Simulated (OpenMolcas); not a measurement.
**Sm²⁺ among point charges: CASSCF levels and susceptibility**

How does a field of 8 point charges split the states of Sm²⁺, and what χT follows?

The numbers are computed with OpenMolcas 26.06 (state-averaged CASSCF, spin-orbit coupling by RASSI with atomic mean-field integrals), except any that are marked as measured or tabulated.

## Step 1: The system

| Item | Value |
| --- | --- |
| Species | Sm²⁺ (samarium, Z = 62, 60 electrons) |
| Basis | ANO-RCC-VDZP [7s6p4d2f1g], 68 functions |
| Scalar Hamiltonian | DKH2, point nucleus |
| Inactive shells | 1s 2s 2p 3s 3p 3d 4s 4p 4d 5s 5p |
| Active space | 6 electrons in 7 orbitals (4f) |
| Some configurations of this space | 4f⁶ |
| Orbitals | optimised for the highest spin of each parity, averaged over all roots |

Outer shells as boxes (Hund's rule):

4f6
```
4f [↑ ][↑ ][↑ ][↑ ][↑ ][↑ ][  ]
```

The ion sits among 8 point charges of -1 e arranged as a cube (Oh), 2.82 Å from the ion.

Each step is its own input file, run in one work folder so that later steps find the files of earlier ones. Labels, J, g values, rates, χT and fits are worked out afterwards by a script from the matrices that RASSI stores. The input lists half of the charges; inversion (Group=XYZ) makes the rest.

## Step 2: One- and two-electron integrals

Contents of a.inp:

```
&GATEWAY
Coord
1

Sm 0.0 0.0 0.0
Basis=ANO-RCC-VDZP
Group=XYZ
NoMove
AngMom=0.0 0.0 0.0
AMFI
XField
4 Angstrom 0
1.628128 1.628128 1.628128 -1.000000
1.628128 1.628128 -1.628128 -1.000000
1.628128 -1.628128 1.628128 -1.000000
1.628128 -1.628128 -1.628128 -1.000000
&SEWARD
```

The log of the run:

```text
Basis set label: SM.ANO-RCC...7S6P4D2F1G.

      Electronic valence basis set:
      ------------------
      Associated Effective Charge  62.000000 au
      Associated Actual Charge     62.000000 au
      Nuclear Model: Point charge

      Shell  nPrim  nBasis  Cartesian Spherical Contaminant
         s      25       7        X
         p      22       6        X
         d      15       4                 X
         f      11       2                 X
         g       4       1                 X
                  Relativistic Douglas-Kroll-Hess integrals:
                    - DKH order of Hamiltonian: 2
                    - DKH order of Properties : 0
                  Atomic mean-field integrals
```

## Step 3: Reference wave functions, septets of even parity, 7 roots

Contents of a.inp:

```
&RASSCF
FileOrb=start.orb
Symmetry=1
Spin=7
nActEl=6 0 0
Inactive=15 12
Ras2=0 7
CIRoot=7 7 1
SDav=7
CIMx=300
Iter=120 100
PrWF=0.3
OrbListing=Nothing
MaxOrb=0
>>> COPY $Project.JobIph JOB001
```

start.orb holds the contracted functions of the basis, ordered by shell, or the orbitals of the step before.

The log of the run (excerpt; [...] marks lines left out):

```text
[...]
      Number of active orbitals                  7
[...]
      Spin quantum number                      3.0
[...]
      Active orbitals                            0   7
[...]
      Number of CSFs                             7
      Number of root(s) required                 7
[...]
      Convergence after 10 iterations
[...]
      Natural orbitals and occupation numbers for root  1
      sym 2:   1.000000   0.000000   1.000000   1.000000   1.000000   1.000000   1.000000
      Natural orbitals and occupation numbers for root  2
      sym 2:   0.000000   1.000000   1.000000   1.000000   1.000000   1.000000   1.000000
      Natural orbitals and occupation numbers for root  3
      sym 2:   1.000000   1.000000  -0.000000   1.000000   1.000000   1.000000   1.000000
::    RASSCF root number  1 Total energy: -10420.88308977
::    RASSCF root number  2 Total energy: -10420.88229478
::    RASSCF root number  3 Total energy: -10420.88229478
::    RASSCF root number  4 Total energy: -10420.88229478
::    RASSCF root number  5 Total energy: -10420.88195647
::    RASSCF root number  6 Total energy: -10420.88195647
::    RASSCF root number  7 Total energy: -10420.88195647
```

## Step 4: CASSCF: quintets of even parity, 140 roots

Contents of a.inp:

```
&RASSCF
FileOrb=start.orb
Symmetry=1
Spin=5
nActEl=6 0 0
Inactive=15 12
Ras2=0 7
CIRoot=140 140 1
SDav=140
CIMx=300
Iter=120 100
PrWF=0.3
OrbListing=Nothing
MaxOrb=0
CIOnly
>>> COPY $Project.JobIph JOB002
```

The log of the run (excerpt; [...] marks lines left out):

```text
[...]
      Number of active orbitals                  7
[...]
      Spin quantum number                      2.0
[...]
      Active orbitals                            0   7
[...]
      Number of CSFs                           140
      Number of root(s) required               140
[...]
      Natural orbitals and occupation numbers for root  1
      sym 2:   0.822533   0.806018   0.951411   0.951550   0.822230   0.813513   0.832746
      Natural orbitals and occupation numbers for root  2
      sym 2:   0.906806   0.806018   0.781904   0.781240   0.925740   0.916352   0.881939
      Natural orbitals and occupation numbers for root  3
      sym 2:   0.781812   0.777786   0.914001   0.925504   0.871150   0.820850   0.908897
::    RASSCF root number  1 Total energy: -10420.78370813
::    RASSCF root number  2 Total energy: -10420.78370813
::    RASSCF root number  3 Total energy: -10420.78351043
[...]
::    RASSCF root number 27 Total energy: -10420.76400460
::    RASSCF root number 28 Total energy: -10420.76384696
::    RASSCF root number 29 Total energy: -10420.76384696
::    RASSCF root number 30 Total energy: -10420.76384696
```

CIOnly: the orbitals of an earlier block are kept, and only the CI is solved.

## Step 5: CASSCF: triplets of even parity, 162 roots

Contents of a.inp:

```
&RASSCF
FileOrb=start.orb
Symmetry=1
Spin=3
nActEl=6 0 0
Inactive=15 12
Ras2=0 7
CIRoot=162 162 1
SDav=588
CIMx=300
Iter=120 100
PrWF=0.3
OrbListing=Nothing
MaxOrb=0
CIOnly
>>> COPY $Project.JobIph JOB003
```

The log of the run (excerpt; [...] marks lines left out):

```text
[...]
      Number of active orbitals                  7
[...]
      Spin quantum number                      1.0
[...]
      Active orbitals                            0   7
[...]
      Number of CSFs                           588
      Number of root(s) required               162
[...]
      Natural orbitals and occupation numbers for root  1
      sym 2:   0.857317   0.829110   0.870209   0.854561   0.847867   0.867710   0.873226
      Natural orbitals and occupation numbers for root  2
      sym 2:   0.869058   0.829604   0.845759   0.856201   0.855708   0.871386   0.872284
      Natural orbitals and occupation numbers for root  3
      sym 2:   0.870524   0.829211   0.857600   0.847386   0.854460   0.873095   0.867723
::    RASSCF root number  1 Total energy: -10420.70012927
::    RASSCF root number  2 Total energy: -10420.70012927
::    RASSCF root number  3 Total energy: -10420.70012927
[...]
::    RASSCF root number 27 Total energy: -10420.69132058
::    RASSCF root number 28 Total energy: -10420.69132058
::    RASSCF root number 29 Total energy: -10420.69132058
::    RASSCF root number 30 Total energy: -10420.69128300
```

CIOnly: the orbitals of an earlier block are kept, and only the CI is solved.

## Step 6: CASSCF: singlets of even parity, 162 roots

Contents of a.inp:

```
&RASSCF
FileOrb=start.orb
Symmetry=1
Spin=1
nActEl=6 0 0
Inactive=15 12
Ras2=0 7
CIRoot=162 162 1
SDav=490
CIMx=300
Iter=120 100
PrWF=0.3
OrbListing=Nothing
MaxOrb=0
CIOnly
>>> COPY $Project.JobIph JOB004
```

The log of the run (excerpt; [...] marks lines left out):

```text
[...]
      Number of active orbitals                  7
[...]
      Spin quantum number                      0.0
[...]
      Active orbitals                            0   7
[...]
      Number of CSFs                           490
      Number of root(s) required               162
[...]
      Natural orbitals and occupation numbers for root  1
      sym 2:   0.869910   0.832004   0.852755   0.852755   0.852755   0.869910   0.869910
      Natural orbitals and occupation numbers for root  2
      sym 2:   0.973970   0.435551   0.880847   0.880846   0.880846   0.973970   0.973970
      Natural orbitals and occupation numbers for root  3
      sym 2:   1.012606   0.292890   0.946495   1.046999   0.737579   0.990269   0.973161
::    RASSCF root number  1 Total energy: -10420.66239033
::    RASSCF root number  2 Total energy: -10420.65860099
::    RASSCF root number  3 Total energy: -10420.65859509
[...]
::    RASSCF root number 27 Total energy: -10420.65313785
::    RASSCF root number 28 Total energy: -10420.65313785
::    RASSCF root number 29 Total energy: -10420.65313785
::    RASSCF root number 30 Total energy: -10420.65313446
```

CIOnly: the orbitals of an earlier block are kept, and only the CI is solved.

## Step 7: State interaction with spin-orbit coupling

Contents of a.inp:

```
&RASSI
NrOfJobIphs=3 7 86 75
1 2 3 4 5 6 7
1 2 3 4 5 6 7 8 9 10 11 12 13 14 15 16 17 18 19 20 21 22 23 24 25 26 27
28 29 30 31 32 33 34 35 36 37 38 39 40 41 42 43 44 45 46 47 48 49 50 51
52 53 54 55 56 57 58 59 60 61 62 63 64 65 66 67 68 69 70 71 72 73 74 75
76 77 78 79 80 81 82 83 84 85 86
1 2 3 4 5 6 7 8 9 10 11 12 13 14 15 16 17 18 19 20 21 22 23 24 25 26 27
28 29 30 31 32 33 34 35 36 37 38 39 40 41 42 43 44 45 46 47 48 49 50 51
52 53 54 55 56 57 58 59 60 61 62 63 64 65 66 67 68 69 70 71 72 73 74 75
IphNames
JOB001
JOB002
JOB003
EJob
SpinOrbit
DIPRint=1.0
SOCoupling=1000.0
Subsets=2
Property=9
'ANGMOM' 1 'ANGMOM' 2 'ANGMOM' 3 'MLTPL  1' 1 'MLTPL  1' 2 'MLTPL  1' 3
'AMFI' 1 'AMFI' 2 'AMFI' 3
SOProperty=3
'ANGMOM' 1 'ANGMOM' 2 'ANGMOM' 3
```

The log of the run (excerpt; [...] marks lines left out):

```text
SPIN-FREE ENERGIES:
  (Shifted by EMIN (a.u.) =     -10420.8830897722)
 SF State       Relative EMIN(au)   Rel lowest level(eV)    D:o, cm**(-1)      L_eff
     1             0.0000000000        0.0000000000              0.0000         3.0
     2             0.0007949941        0.0216328902            174.4810         3.0
     3             0.0007949941        0.0216328902            174.4810         3.0
     4             0.0007949941        0.0216328902            174.4810         3.0
     5             0.0011333035        0.0308387587            248.7314         3.0
     6             0.0011333035        0.0308387587            248.7314         3.0
     7             0.0011333035        0.0308387587            248.7314         3.0
     8             0.0993816427        2.7043122641          21811.7494         2.0
     9             0.0993816427        2.7043122641          21811.7494         2.0
    10             0.0995793420        2.7096919365          21855.1394         2.0
[...]
Eigenvalues of complex Hamiltonian:
   -----------------------------------
  (Shifted by EMIN (a.u.) =     -10420.8830897722)
 SO State       Relative EMIN(au)   Rel lowest level(eV)    D:o, cm**(-1)     J-value
     1            -0.0130411767        0.0000000000              0.0000         0.0
     2            -0.0117738809        0.0344848764            278.1393         0.6
     3            -0.0117738809        0.0344848754            278.1393         1.0
     4            -0.0117738809        0.0344848755            278.1393         0.6
     5            -0.0095875764        0.0939772535            757.9777         1.8
     6            -0.0095875763        0.0939772538            757.9777         1.5
     7            -0.0095875763        0.0939772538            757.9777         1.3
     8            -0.0092371669        0.1035123815            834.8837         1.3
     9            -0.0092371669        0.1035123805            834.8837         1.8
    10            -0.0063775149        0.1813274763           1462.5047         2.0
    11            -0.0063775149        0.1813274765           1462.5047         2.0
[...]
```

These steps: 70 s of run time, 1 thread, shared host.

Spin-free states, with their symmetry labels:

```csv
state,degeneracy,E (cm-1),free-ion L (%)
7A2,1,0,F (100)
7T2,3,174,F (100)
7T1,3,249,F (100)
5E,2,21812,D (100)
5T2,3,21855,D (100)
5A1,1,24897,L (100)
5T1,3,24899,L (100)
5E,2,24900,L (100)
5T2,3,25043,L (100)
5T1,3,25066,L (100)
5E,2,25111,L (100)
5T2,3,25120,L (100)
5T2,3,26085,G (100)
5E,2,26136,G (100)
5T1,3,26171,G (100)
5A1,1,26221,G (100)
5T1,3,30143,H (100)
5E,2,30158,H (100)
5T2,3,30287,H (100)
5T1,3,30303,H (100)
5A2,1,34509,I (95)
5A1,1,34514,I (100)
5T2,3,34520,I (99)
5T1,3,34520,I (100)
```

With spin-orbit coupling:

| E (cm-1) | Degeneracy | Label | 2S+1 | J | abs mJ (%) |
| --- | --- | --- | --- | --- | --- |
| 0.0 | 1 | A1 | 7 | 0.03 | 0 (100) |
| 278.1 | 3 | T1 | 7 | 1.01 | 1 (67) |
| 758.0 | 3 | T2 | 7 | 2.01 | 1 (66) |
| 834.9 | 2 | E | 7 | 2.00 | 2 (50) |
| 1463 | 3 | T1 | 7 | 3.00 | 3 (42) |
| 1477 | 3 | T2 | 7 | 3.00 | 1 (42) |
| 1506 | 1 | A2 | 7 | 3.00 | 2 (100) |
| 2204 | 1 | A1 | 7 | 4.00 | 0 (58) |
| 2252 | 3 | T1 | 7 | 4.00 | 1 (58) |
| 2284 | 2 | E | 7 | 4.00 | 2 (50) |
| 2325 | 3 | T2 | 7 | 4.00 | 3 (58) |
| 3144 | 3 | T2 | 7 | 5.00 | 2 (33) |
| 3148 | 3 | T1 | 7 | 5.00 | 5 (35) |
| 3205 | 2 | E | 7 | 5.00 | 2 (50) |
| 3210 | 3 | T1 | 7 | 5.00 | 3 (54) |
| 4115 | 1 | A1 | 7 | 6.00 | 4 (87) |
| 4127 | 3 | T1 | 7 | 6.00 | 4 (33) |
| 4140 | 3 | T2 | 7 | 5.99 | 5 (41) |
| 4187 | 1 | A2 | 7 | 6.00 | 2 (69) |
| 4197 | 3 | T2 | 7 | 6.00 | 1 (54) |
| 4201 | 2 | E | 7 | 6.00 | 0 (44) |
| 18814 | 1 | A1 | 5 | 0.00 | 0 (100) |
| 20009 | 3 | T1 | 5 | 1.00 | 1 (67) |
| 22064 | 2 | E | 5 | 2.00 | 0 (50) |

The table of states holds 24 of 68 computed; the rest, higher up, is left out.

Powder χT (cm³ K/mol): 0.01 at 2 K, 0.04 at 5 K, 0.07 at 10 K, 0.15 at 20 K, 0.37 at 50 K, 0.73 at 100 K, 1.02 at 150 K, 1.22 at 200 K, 1.38 at 250 K, 1.51 at 300 K.

Orbitals of the lowest block (energies include the constant potential of the surroundings):

```csv
shell,space,energy (hartree),mean occupation,⟨r²⟩ (bohr²)
1s,inactive,-1726.5365,2.000,0.000671
2s,inactive,-285.6419,2.000,0.0110
2p,inactive,-254.9850,6.000,0.00886
3s,inactive,-63.5548,2.000,0.0737
3p,inactive,-53.7069,6.000,0.0737
3d,inactive,-40.1289,10.000,0.0625
4s,inactive,-12.5865,2.000,0.379
4p,inactive,-9.2425,6.000,0.427
4d,inactive,-4.3840,10.000,0.526
4f,RAS2,,6.000,1.10
5s,inactive,-0.9260,2.000,2.34
5p,inactive,-0.0336,6.000,3.16
```

## Step 8: Results

| quantity | value |
| --- | --- |
| method | CASSCF |
| spin-free ground state | 7A2, 1-fold in its orbital part |
| first state of the same spin within the active space | 7T2 at 174 cm⁻¹ |
| lowest level | 1-fold A1 |
| next level | 278.1 cm⁻¹ |
| χT at 300 K | 1.51 cm³ K/mol |
| effective moment at 300 K | 3.48 μB |

In words: The spin-free ground state (7A2) comes to 100 % from free-ion F terms and keeps the highest spin of the shell. The quintets, triplets, singlets rest on orbitals optimised for another spin in at least one step, which raises them against the optimised states. Not all states of the active space went into the spin-orbit step. High states of lower spin are left out of the spin-orbit mixing, and CASSCF puts spin-flip levels too high. This is an electrostatic model: the charges have no orbitals.

Time and hardware: the OpenMolcas run behind this took 70 s (wall time) on one thread (processor not recorded).
